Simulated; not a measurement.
# ZrW2: the cost of one run

Computed with an electronic-structure code (DFT PBE, scalar-relativistic, plane waves, PAW, unless a step's input says otherwise).

### Step 1. The structure to begin with

It takes space group Fm-3m (No. 225, cubic). Conventional cell: a = 5.850 Å, b = 5.850 Å, c = 5.850 Å, α = 90.00°, β = 90.00°, γ = 90.00°. Around Zr (site symmetry m-3m) lie 8 W at 2.53 Å. Around W (site symmetry -43m) lie 4 Zr at 2.53 Å.

As a file:

```cif
data_structure
_symmetry_space_group_name_H-M 'Fm-3m'
_symmetry_Int_Tables_number 225
_cell_length_a 5.8504
_cell_length_b 5.8504
_cell_length_c 5.8504
_cell_angle_alpha 90.000
_cell_angle_beta 90.000
_cell_angle_gamma 90.000
_cell_volume 200.25
loop_
_atom_site_label
_atom_site_type_symbol
_atom_site_symmetry_multiplicity
_atom_site_Wyckoff_symbol
_atom_site_fract_x
_atom_site_fract_y
_atom_site_fract_z
_atom_site_occupancy
Zr1 Zr 4 a 0.00000 0.00000 0.00000 1
W1 W 8 c 0.25000 0.75000 0.75000 1
```

The cell is invented: species swapped into a database cell of Si2Ni (Fm-3m, No. 225), with W on the Si sites and Zr on the Ni sites. Lengths come from tabulated atomic sizes and are only a guess.

### Step 2. Probe: one point on a coarse mesh

input.yaml reads:

```yaml
crystal:
  lattice:
    - [0.0, 2.92521631, 2.92521631]
    - [2.92521631, 0.0, 2.92521631]
    - [2.92521631, 2.92521631, 0.0]
  atoms:
    - { symbol: Zr, position: [0.0, 0.0, 0.0] }
    - { symbol: W, position: [0.25, 0.25, 0.25] }
    - { symbol: W, position: [0.75, 0.75, 0.75] }
basis:
  ecutwfc: 420
kpoints:
  mp_grid: { grid: [6, 6, 6] }
hamiltonian:
  xc: pbe
scf:
  occupations: { method: gaussian, width: 0.1 }
  lower_state_search: "off"
output:
  forces: true
  stress: true
  eigenvalues: true
```

The run is started by

```bash
> dft run input.yaml --threads 1 --pin off --max-ram 2048MiB --backend cpu --events-out ev --progress --plain --runs-dir out
```

What time and memory should one allow on 1 thread of Arm Neoverse V2, shared host?

About 1.2 s, with a peak of 0.38 GiB.
